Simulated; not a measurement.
# Cr2FeS4 (Daubreelite): the cost of one run

Computed with an electronic-structure code (DFT PBE+U, scalar-relativistic, plane waves, PAW, unless a step's input says otherwise).

A COD entry behind a cell of this session may itself be a prediction, so a difference from it is no test against experiment.

## Step 1: The system as given

Symmetry: I4_1/amd, No. 141, tetragonal system. The conventional cell has a = 7.197 Å, b = 7.197 Å, c = 10.272 Å, α = 90.00°, β = 90.00°, γ = 90.00°. Around Cr (site symmetry 2/m) lie 6 S at 2.45 Å. Around Fe (site symmetry -4m2) lie 4 S at 2.39 Å. S (site symmetry m) has 1 Fe at 2.39 Å and 3 Cr at 2.45 Å as nearest neighbours.

As a file:

```xyz
14
Lattice="0.0000 5.1360 5.0892 5.0892 0.0000 5.0892 5.0892 5.1360 0.0000" Properties=species:S:1:pos:R:3 pbc="T T T"
Cr    1.2723    1.2840    1.2723
Cr    1.2723    3.8520    3.8169
Cr    3.8169    3.8520    1.2723
Cr    3.8169    1.2840    3.8169
Fe    7.6339    7.7040    7.6339
Fe    5.0892    5.1360    5.0892
S     9.0047    9.1056    9.0047
S     3.7184    6.5376    6.4601
S     6.2630    6.3025    9.0047
S     6.4601    3.7345    6.4601
S     9.0047    6.3025    6.2630
S     3.7184    3.7345    3.7184
S     6.2630    9.1056    6.2630
S     6.4601    6.5376    3.7184
```

## Step 2: Coarse mesh, to find the state of the open shells

File input.yaml:

```yaml
crystal:
  lattice:
    - [0.0, 5.1360225872, 5.0892441359]
    - [5.0892441359, 0.0, 5.0892441359]
    - [5.0892441359, 5.1360225872, 0.0]
  atoms:
    - { symbol: Cr, position: [0.125, 0.125, 0.125], spin: 3.0 }
    - { symbol: Cr, position: [0.625, 0.125, 0.125], spin: 3.0 }
    - { symbol: Cr, position: [0.125, 0.125, 0.625], spin: 3.0 }
    - { symbol: Cr, position: [0.125, 0.625, 0.125], spin: 3.0 }
    - { symbol: Fe, position: [0.75, 0.75, 0.75], spin: -4.0 }
    - { symbol: Fe, position: [0.5, 0.5, 0.5], spin: -4.0 }
    - { symbol: S, position: [0.8864443714, 0.8829158089, 0.8864443714] }
    - { symbol: S, position: [0.9058045517, 0.3635556286, 0.3670841911] }
    - { symbol: S, position: [0.8829158089, 0.8864443714, 0.3441954483] }
    - { symbol: S, position: [0.3635556286, 0.9058045517, 0.3635556286] }
    - { symbol: S, position: [0.3441954483, 0.8864443714, 0.8829158089] }
    - { symbol: S, position: [0.3635556286, 0.3670841911, 0.3635556286] }
    - { symbol: S, position: [0.8864443714, 0.3441954483, 0.8864443714] }
    - { symbol: S, position: [0.3670841911, 0.3635556286, 0.9058045517] }
basis:
  ecutwfc: 420
  ecutrho_ratio: 4
kpoints:
  mp_grid: { grid: [3, 3, 3] }
hamiltonian:
  xc: pbe
  hubbard:
    sites:
      - { species: Cr, l: d, u_eff: 3.7 }
      - { species: Fe, l: d, u_eff: 4.0 }
scf:
  occupations: { method: gaussian, width: 0.05 }
output:
  forces: true
  stress: true
  eigenvalues: true
  populations: true
  hubbard: { sites: [{ species: Cr, l: d }, { species: Fe, l: d }] }
magnetization:
  spin_polarized: true
```

Run with:

```sh
$ dft run input.yaml --threads 8 --pin off --max-ram 22528MiB --backend cpu --events-out ev --progress --plain --runs-dir out
```

**Question.** How long does this run take on 8 threads of AMD EPYC 7R43 (Zen 3), shared host, and how much memory does it need?

About 1.8 min, with a peak of 1.9 GiB.
